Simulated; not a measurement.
**Filling a jellium sphere with rs = 2.33 bohr: electrons 14 to 19**

Which level does each new electron take in a jellium sphere with rs = 2.33 bohr, and at which counts is the cluster hardest to charge further? Each count tries a few candidate levels and keeps the lowest. The background charge grows with the count, so each cluster is neutral; its cation and anion are computed too.

The numbers are computed with a radial solver (version 2): non-relativistic spin-polarised Kohn-Sham, PBE, spherically averaged shells.

## Step 1: The model

* well: a jellium sphere with rs = 2.33 bohr
* functional: PBE
* levels: named by radial order: 1s, 1p, 1d, 2s, 1f and so on
* units: hartree and bohr; summary energies in eV
* configuration carried in: 1s2 1p6 1d(up 5, down 0) (N = 13, energy -0.386737)

## Step 2: Electron number 14

Trying: add 2s up. Settings of this run:

```ini
kind = jellium
xc = PBE
rs = 2.33  # bohr
electrons = 14
background = 14  # e
configuration = 1s2 1p6 1d(up 5, down 0) 2s(up 1, down 0)
```

The run is started by

```
$ python run_model.py task.json out
```

task.json names the series; the program runs every candidate in turn, and a move starts from the lowest state found so far. In the records, mag is the spin moment and err the last SCF error.

Main fields of the result record, rounded:

```text
status: converged
energy_total [hartree]: -0.418589008
energy_kinetic [hartree]: 2.315211
energy_external [hartree]: -39.90329
energy_hartree [hartree]: 19.11546
energy_xc [hartree]: -2.887517
energy_background [hartree]: 20.94155
orbitals [level, occupation, hartree, mean radius in bohr]:
  - ["1s up", 1, -0.369212, 3.58743]
  - ["1p up", 3, -0.268842, 4.4543]
  - ["1d up", 5, -0.153978, 5.20669]
  - ["2s up", 1, -0.127457, 5.01036]
  - ["1s down", 1, -0.337555, 3.49931]
  - ["1p down", 3, -0.231879, 4.32467]
r2_mean [bohr^2]: 23.84219
mag [bohr magneton]: 6
err: 1.5e-09
spill_out [electrons]: 3.426147
```

Trying: add 1d down. Changed: configuration = 1s2 1p6 1d(up 5, down 1).

Result:

```text
status: converged
energy_total [hartree]: -0.406993244
energy_kinetic [hartree]: 2.337497
energy_external [hartree]: -39.98452
energy_hartree [hartree]: 19.1801
energy_xc [hartree]: -2.881611
energy_background [hartree]: 20.94155
orbitals [level, occupation, hartree, mean radius in bohr]:
  - ["1s up", 1, -0.361723, 3.56474]
  - ["1p up", 3, -0.260014, 4.42399]
  - ["1d up", 5, -0.143694, 5.20467]
  - ["1s down", 1, -0.3491, 3.34967]
  - ["1p down", 3, -0.234617, 4.31467]
  - ["1d down", 1, -0.113051, 5.22276]
r2_mean [bohr^2]: 23.54547
mag [bohr magneton]: 4
err: 5.1e-10
spill_out [electrons]: 3.266668
```

Trying: add 2s down. Changed: configuration = 1s2 1p6 1d(up 5, down 0) 2s(up 0, down 1).

Result:

```text
status: converged
energy_total [hartree]: -0.398309633
energy_kinetic [hartree]: 2.319666
energy_external [hartree]: -39.89193
energy_hartree [hartree]: 19.10244
energy_xc [hartree]: -2.870024
energy_background [hartree]: 20.94155
orbitals [level, occupation, hartree, mean radius in bohr]:
  - ["1s up", 1, -0.359877, 3.73182]
  - ["1p up", 3, -0.266844, 4.44842]
  - ["1d up", 5, -0.151573, 5.17266]
  - ["1s down", 1, -0.351531, 3.34794]
  - ["1p down", 3, -0.237141, 4.34428]
  - ["2s down", 1, -0.109191, 5.21315]
r2_mean [bohr^2]: 23.89202
mag [bohr magneton]: 4
err: 7.9e-10
spill_out [electrons]: 3.408371
```

Trying: move 2s up to 1d down: the same state as a run above.

The cation, at the same background. Changed: electrons = 13, configuration = 1s2 1p6 1d(up 5, down 0).

Result:

```text
status: converged
energy_total [hartree]: -0.226797288
energy_kinetic [hartree]: 2.257009
energy_external [hartree]: -37.826
energy_hartree [hartree]: 17.13958
energy_xc [hartree]: -2.738929
energy_background [hartree]: 20.94155
orbitals [level, occupation, hartree, mean radius in bohr]:
  - ["1s up", 1, -0.514867, 3.5651]
  - ["1p up", 3, -0.413028, 4.35122]
  - ["1d up", 5, -0.292434, 5.02557]
  - ["1s down", 1, -0.496724, 3.27708]
  - ["1p down", 3, -0.377018, 4.20217]
r2_mean [bohr^2]: 21.75427
mag [bohr magneton]: 5
err: 7.6e-10
spill_out [electrons]: 2.527976
```

The anion, at the same background (1s2 1p6 1d(up 5, down 1) 2s(up 1, down 0)): an occupied level came out unbound, so its energy isn't used.

| candidate | configuration | above the lowest (eV) |
| --- | --- | --- |
| add 2s up | 1s2 1p6 1d(up 5, down 0) 2s(up 1, down 0) | lowest |
| add 1d down | 1s2 1p6 1d(up 5, down 1) | 0.316 |
| add 2s down | 1s2 1p6 1d(up 5, down 0) 2s(up 0, down 1) | 0.552 |
| move 2s up to 1d down | 1s2 1p6 1d(up 5, down 1) | 0.316 |

The series goes on from 1s2 1p6 1d(up 5, down 0) 2s(up 1, down 0).

From the same record, its empty bound levels (hartree) and its density (bohr, e/bohr³):

```text
empty: [["1f up", -0.035411], ["2p up", -0.034895], ["1d down", -0.11058], ["2s down", -0.084623]]
r: [0.1953, 0.6861, 1.177, 1.668, 2.158, 2.649, 3.14, 3.631, 4.122, 4.612, 5.103, 5.594, 6.085, 6.576, 7.066, 7.557, 8.048, 8.539, 9.03, 9.52]
n: [0.01972, 0.0195, 0.01921, 0.01909, 0.01924, 0.01949, 0.01942, 0.01856, 0.01662, 0.01369, 0.01022, 0.006919, 0.00431, 0.002536, 0.00144, 0.0008007, 0.0004415, 0.0002433, 0.0001344, 7.455e-05]
```

## Step 3: 15 electrons

Trying: add 1d down. Settings of this run:

```ini
kind = jellium
xc = PBE
rs = 2.33  # bohr
electrons = 15
background = 15  # e
configuration = 1s2 1p6 1d(up 5, down 1) 2s(up 1, down 0)
```

Main fields of the result record, rounded:

```text
status: converged
energy_total [hartree]: -0.447305232
energy_kinetic [hartree]: 2.482712
energy_external [hartree]: -44.88614
energy_hartree [hartree]: 21.54828
energy_xc [hartree]: -3.085636
energy_background [hartree]: 23.49348
orbitals [level, occupation, hartree, mean radius in bohr]:
  - ["1s up", 1, -0.370711, 3.60483]
  - ["1p up", 3, -0.271386, 4.49645]
  - ["1d up", 5, -0.158639, 5.24714]
  - ["2s up", 1, -0.134179, 4.97059]
  - ["1s down", 1, -0.343691, 3.59276]
  - ["1p down", 3, -0.243381, 4.40705]
  - ["1d down", 1, -0.126308, 5.22262]
r2_mean [bohr^2]: 24.61939
mag [bohr magneton]: 5
err: 1.1e-09
spill_out [electrons]: 3.547577
```

Trying: add 2s down. Changed: configuration = 1s2 1p6 1d(up 5, down 0) 2s2.

Result:

```text
status: converged
energy_total [hartree]: -0.421430897
energy_kinetic [hartree]: 2.45099
energy_external [hartree]: -44.74699
energy_hartree [hartree]: 21.439
energy_xc [hartree]: -3.057922
energy_background [hartree]: 23.49348
orbitals [level, occupation, hartree, mean radius in bohr]:
  - ["1s up", 1, -0.372236, 3.76165]
  - ["1p up", 3, -0.280689, 4.51759]
  - ["1d up", 5, -0.168805, 5.21327]
  - ["2s up", 1, -0.127028, 5.11406]
  - ["1s down", 1, -0.350061, 3.56072]
  - ["1p down", 3, -0.248123, 4.43267]
  - ["2s down", 1, -0.108645, 5.28823]
r2_mean [bohr^2]: 25.10195
mag [bohr magneton]: 5
err: 1.5e-09
spill_out [electrons]: 3.732917
```

Trying: add 1f up. Changed: configuration = 1s2 1p6 1d(up 5, down 0) 2s(up 1, down 0) 1f(up 1, down 0).

Result:

```text
status: converged
energy_total [hartree]: -0.369183375
energy_kinetic [hartree]: 2.564292
energy_external [hartree]: -44.74424
energy_hartree [hartree]: 21.42258
energy_xc [hartree]: -3.105305
energy_background [hartree]: 23.49348
orbitals [level, occupation, hartree, mean radius in bohr]:
  - ["1s up", 1, -0.382404, 3.62748]
  - ["1p up", 3, -0.284223, 4.49099]
  - ["1d up", 5, -0.171106, 5.21269]
  - ["2s up", 1, -0.14298, 4.90419]
  - ["1f up", 1, -0.0520759, 6.20309]
  - ["1s down", 1, -0.349251, 3.51026]
  - ["1p down", 3, -0.244222, 4.33362]
r2_mean [bohr^2]: 25.05695
mag [bohr magneton]: 7
err: 1.2e-09
spill_out [electrons]: 3.662308
```

Trying: move 1d down to 2s down: the same state as a run above.

Trying: move 2s up to 1d down. Changed: configuration = 1s2 1p6 1d(up 5, down 2).

Result:

```text
status: converged
energy_total [hartree]: -0.443924223
energy_kinetic [hartree]: 2.501481
energy_external [hartree]: -44.96606
energy_hartree [hartree]: 21.61412
energy_xc [hartree]: -3.086944
energy_background [hartree]: 23.49348
orbitals [level, occupation, hartree, mean radius in bohr]:
  - ["1s up", 1, -0.36384, 3.5794]
  - ["1p up", 3, -0.26304, 4.46307]
  - ["1d up", 5, -0.148712, 5.2402]
  - ["1s down", 1, -0.354766, 3.42638]
  - ["1p down", 3, -0.24527, 4.39039]
  - ["1d down", 2, -0.127564, 5.25189]
r2_mean [bohr^2]: 24.36275
mag [bohr magneton]: 3
err: 8.1e-10
spill_out [electrons]: 3.394634
```

The cation, at the same background. Changed: electrons = 14, configuration = 1s2 1p6 1d(up 5, down 0) 2s(up 1, down 0).

Result:

```text
status: converged
energy_total [hartree]: -0.254377304
energy_kinetic [hartree]: 2.408435
energy_external [hartree]: -42.61881
energy_hartree [hartree]: 19.40339
energy_xc [hartree]: -2.940876
energy_background [hartree]: 23.49348
orbitals [level, occupation, hartree, mean radius in bohr]:
  - ["1s up", 1, -0.521121, 3.60722]
  - ["1p up", 3, -0.421762, 4.42935]
  - ["1d up", 5, -0.305312, 5.08768]
  - ["2s up", 1, -0.271488, 4.64485]
  - ["1s down", 1, -0.487199, 3.53188]
  - ["1p down", 3, -0.383358, 4.30868]
r2_mean [bohr^2]: 22.88826
mag [bohr magneton]: 6
err: 1.5e-09
spill_out [electrons]: 2.819859
```

The anion, at the same background (1s2 1p6 1d(up 5, down 2) 2s(up 1, down 0)): an occupied level came out unbound, so its energy isn't used.

| candidate | configuration | above the lowest (eV) |
| --- | --- | --- |
| add 1d down | 1s2 1p6 1d(up 5, down 1) 2s(up 1, down 0) | lowest |
| add 2s down | 1s2 1p6 1d(up 5, down 0) 2s2 | 0.704 |
| add 1f up | 1s2 1p6 1d(up 5, down 0) 2s(up 1, down 0) 1f(up 1, down 0) | 2.13 |
| move 1d down to 2s down | 1s2 1p6 1d(up 5, down 0) 2s2 | 0.704 |
| move 2s up to 1d down | 1s2 1p6 1d(up 5, down 2) | 0.0920 |

Kept: 1s2 1p6 1d(up 5, down 1) 2s(up 1, down 0).

## Step 4: 16 electrons

Trying: add 1d down. Settings of this run:

```ini
kind = jellium
xc = PBE
rs = 2.33  # bohr
electrons = 16
background = 16  # e
configuration = 1s2 1p6 1d(up 5, down 2) 2s(up 1, down 0)
```

Main fields of the result record, rounded:

```text
status: converged
energy_total [hartree]: -0.491931579
energy_kinetic [hartree]: 2.64504
energy_external [hartree]: -50.11521
energy_hartree [hartree]: 24.11014
energy_xc [hartree]: -3.293363
energy_background [hartree]: 26.16146
orbitals [level, occupation, hartree, mean radius in bohr]:
  - ["1s up", 1, -0.371098, 3.62309]
  - ["1p up", 3, -0.272858, 4.54012]
  - ["1d up", 5, -0.16225, 5.29081]
  - ["2s up", 1, -0.139867, 4.94618]
  - ["1s down", 1, -0.34821, 3.67699]
  - ["1p down", 3, -0.252406, 4.48274]
  - ["1d down", 2, -0.139063, 5.26289]
r2_mean [bohr^2]: 25.36234
mag [bohr magneton]: 4
err: 3.5e-10
spill_out [electrons]: 3.656075
```

Trying: add 2s down. Changed: configuration = 1s2 1p6 1d(up 5, down 1) 2s2.

Result:

```text
status: converged
energy_total [hartree]: -0.46311775
energy_kinetic [hartree]: 2.615245
energy_external [hartree]: -49.9807
energy_hartree [hartree]: 24.00382
energy_xc [hartree]: -3.262947
energy_background [hartree]: 26.16146
orbitals [level, occupation, hartree, mean radius in bohr]:
  - ["1s up", 1, -0.371226, 3.79586]
  - ["1p up", 3, -0.281326, 4.5669]
  - ["1d up", 5, -0.171817, 5.26032]
  - ["2s up", 1, -0.131358, 5.08375]
  - ["1s down", 1, -0.354285, 3.64574]
  - ["1p down", 3, -0.25699, 4.50912]
  - ["1d down", 1, -0.144978, 5.29416]
  - ["2s down", 1, -0.118131, 5.19846]
r2_mean [bohr^2]: 25.7764
mag [bohr magneton]: 4
err: 1.7e-09
spill_out [electrons]: 3.842168
```

Trying: add 1f up. Changed: configuration = 1s2 1p6 1d(up 5, down 1) 2s(up 1, down 0) 1f(up 1, down 0).

Result:

```text
status: converged
energy_total [hartree]: -0.405643233
energy_kinetic [hartree]: 2.726112
energy_external [hartree]: -49.97338
energy_hartree [hartree]: 23.98353
energy_xc [hartree]: -3.303365
energy_background [hartree]: 26.16146
orbitals [level, occupation, hartree, mean radius in bohr]:
  - ["1s up", 1, -0.382295, 3.64552]
  - ["1p up", 3, -0.285167, 4.53729]
  - ["1d up", 5, -0.174338, 5.26212]
  - ["2s up", 1, -0.148807, 4.88696]
  - ["1f up", 1, -0.0572933, 6.20521]
  - ["1s down", 1, -0.353931, 3.60109]
  - ["1p down", 3, -0.254083, 4.41635]
  - ["1d down", 1, -0.137406, 5.21017]
r2_mean [bohr^2]: 25.75055
mag [bohr magneton]: 6
err: 1.8e-09
spill_out [electrons]: 3.767432
```

Trying: move 1d down to 2s down: the same state as a run above.

Trying: move 2s up to 1d down. Changed: configuration = 1s2 1p6 1d(up 5, down 3).

Result:

```text
status: converged
energy_total [hartree]: -0.495019072
energy_kinetic [hartree]: 2.660462
energy_external [hartree]: -50.19316
energy_hartree [hartree]: 24.17662
energy_xc [hartree]: -3.300397
energy_background [hartree]: 26.16146
orbitals [level, occupation, hartree, mean radius in bohr]:
  - ["1s up", 1, -0.364825, 3.59472]
  - ["1p up", 3, -0.264971, 4.50425]
  - ["1d up", 5, -0.1527, 5.28044]
  - ["1s down", 1, -0.359, 3.49685]
  - ["1p down", 3, -0.253808, 4.46065]
  - ["1d down", 3, -0.139576, 5.28761]
r2_mean [bohr^2]: 25.13861
mag [bohr magneton]: 2
err: 9.2e-11
spill_out [electrons]: 3.510602
```

Trying: move 2s up to 2s down. Changed: configuration = 1s2 1p6 1d(up 5, down 2) 2s(up 0, down 1).

Result:

```text
status: converged
energy_total [hartree]: -0.482109613
energy_kinetic [hartree]: 2.64779
energy_external [hartree]: -50.10987
energy_hartree [hartree]: 24.10417
energy_xc [hartree]: -3.28566
energy_background [hartree]: 26.16146
orbitals [level, occupation, hartree, mean radius in bohr]:
  - ["1s up", 1, -0.36027, 3.79801]
  - ["1p up", 3, -0.270438, 4.5394]
  - ["1d up", 5, -0.159664, 5.25442]
  - ["1s down", 1, -0.36114, 3.49518]
  - ["1p down", 3, -0.256042, 4.48955]
  - ["1d down", 2, -0.143263, 5.31632]
  - ["2s down", 1, -0.130689, 5.03825]
r2_mean [bohr^2]: 25.3792
mag [bohr magneton]: 2
err: 6.6e-11
spill_out [electrons]: 3.64823
```

Trying: move 1d up to 1d down. Changed: configuration = 1s2 1p6 1d(up 4, down 4).

Result:

```text
status: converged
energy_total [hartree]: -0.488476098
energy_kinetic [hartree]: 2.658668
energy_external [hartree]: -50.18755
energy_hartree [hartree]: 24.17156
energy_xc [hartree]: -3.29262
energy_background [hartree]: 26.16146
orbitals [level, occupation, hartree, mean radius in bohr]:
  - ["1s up", 1, -0.362353, 3.54678]
  - ["1p up", 3, -0.259932, 4.48387]
  - ["1d up", 4, -0.146747, 5.28399]
  - ["1s down", 1, -0.362353, 3.54678]
  - ["1p down", 3, -0.259932, 4.48387]
  - ["1d down", 4, -0.146747, 5.28399]
r2_mean [bohr^2]: 25.15246
mag [bohr magneton]: 0
err: 2e-09
spill_out [electrons]: 3.514666
```

Trying: move 1d up to 2s up. Changed: configuration = 1s2 1p6 1d(up 4, down 3) 2s(up 1, down 0).

Result:

```text
status: converged
energy_total [hartree]: -0.475507629
energy_kinetic [hartree]: 2.642708
energy_external [hartree]: -50.10247
energy_hartree [hartree]: 24.09829
energy_xc [hartree]: -3.275503
energy_background [hartree]: 26.16146
orbitals [level, occupation, hartree, mean radius in bohr]:
  - ["1s up", 1, -0.368673, 3.58165]
  - ["1p up", 3, -0.268279, 4.52484]
  - ["1d up", 4, -0.157014, 5.29828]
  - ["2s up", 1, -0.137953, 4.97025]
  - ["1s down", 1, -0.353119, 3.7218]
  - ["1p down", 3, -0.25958, 4.50506]
  - ["1d down", 3, -0.147254, 5.26012]
r2_mean [bohr^2]: 25.39385
mag [bohr magneton]: 2
err: 9.6e-10
spill_out [electrons]: 3.661738
```

The cation, at the same background. Changed: electrons = 15, configuration = 1s2 1p6 1d(up 5, down 2).

Result:

```text
status: converged
energy_total [hartree]: -0.287658139
energy_kinetic [hartree]: 2.587099
energy_external [hartree]: -47.79151
energy_hartree [hartree]: 21.8928
energy_xc [hartree]: -3.137512
energy_background [hartree]: 26.16146
orbitals [level, occupation, hartree, mean radius in bohr]:
  - ["1s up", 1, -0.513937, 3.59521]
  - ["1p up", 3, -0.413933, 4.44003]
  - ["1d up", 5, -0.298117, 5.12662]
  - ["1s down", 1, -0.504291, 3.44151]
  - ["1p down", 3, -0.395612, 4.36934]
  - ["1d down", 2, -0.276323, 5.12365]
r2_mean [bohr^2]: 23.54467
mag [bohr magneton]: 3
err: 7.8e-10
spill_out [electrons]: 2.795362
```

The anion, at the same background. Changed: electrons = 17, configuration = 1s2 1p6 1d(up 5, down 4).

Result:

```text
status: converged
energy_total [hartree]: -0.569717286
energy_kinetic [hartree]: 2.706541
energy_external [hartree]: -52.41749
energy_hartree [hartree]: 26.42869
energy_xc [hartree]: -3.448918
energy_background [hartree]: 26.16146
orbitals [level, occupation, hartree, mean radius in bohr]:
  - ["1s up", 1, -0.226735, 3.58535]
  - ["1p up", 3, -0.126593, 4.56181]
  - ["1d up", 5, -0.017618, 5.4759]
  - ["1s down", 1, -0.224085, 3.5386]
  - ["1p down", 3, -0.121454, 4.5417]
  - ["1d down", 4, -0.0116743, 5.48958]
r2_mean [bohr^2]: 27.12222
mag [bohr magneton]: 1
err: 1.3e-09
spill_out [electrons]: 4.336998
```

| candidate | configuration | above the lowest (eV) |
| --- | --- | --- |
| add 1d down | 1s2 1p6 1d(up 5, down 2) 2s(up 1, down 0) | 0.0840 |
| add 2s down | 1s2 1p6 1d(up 5, down 1) 2s2 | 0.868 |
| add 1f up | 1s2 1p6 1d(up 5, down 1) 2s(up 1, down 0) 1f(up 1, down 0) | 2.43 |
| move 1d down to 2s down | 1s2 1p6 1d(up 5, down 1) 2s2 | 0.868 |
| move 2s up to 1d down | 1s2 1p6 1d(up 5, down 3) | lowest |
| move 2s up to 2s down | 1s2 1p6 1d(up 5, down 2) 2s(up 0, down 1) | 0.351 |
| move 1d up to 1d down | 1s2 1p6 1d(up 4, down 4) | 0.178 |
| move 1d up to 2s up | 1s2 1p6 1d(up 4, down 3) 2s(up 1, down 0) | 0.531 |

Kept: 1s2 1p6 1d(up 5, down 3).

From the same record, its empty bound levels (hartree) and its density (bohr, e/bohr³):

```text
empty: [["2s up", -0.13052], ["1f up", -0.037138], ["2p up", -0.035525], ["2s down", -0.12454], ["1f down", -0.025]]
r: [0.2006, 0.7045, 1.208, 1.712, 2.216, 2.72, 3.224, 3.728, 4.232, 4.736, 5.24, 5.744, 6.248, 6.752, 7.256, 7.76, 8.264, 8.768, 9.272, 9.776]
n: [0.01048, 0.01118, 0.01262, 0.01466, 0.01698, 0.01907, 0.02034, 0.02026, 0.01854, 0.0154, 0.01149, 0.007674, 0.004661, 0.002655, 0.001454, 0.0007794, 0.0004138, 0.0002188, 0.0001156, 6.096e-05]
```

(Part 1 of 2 ends here.)
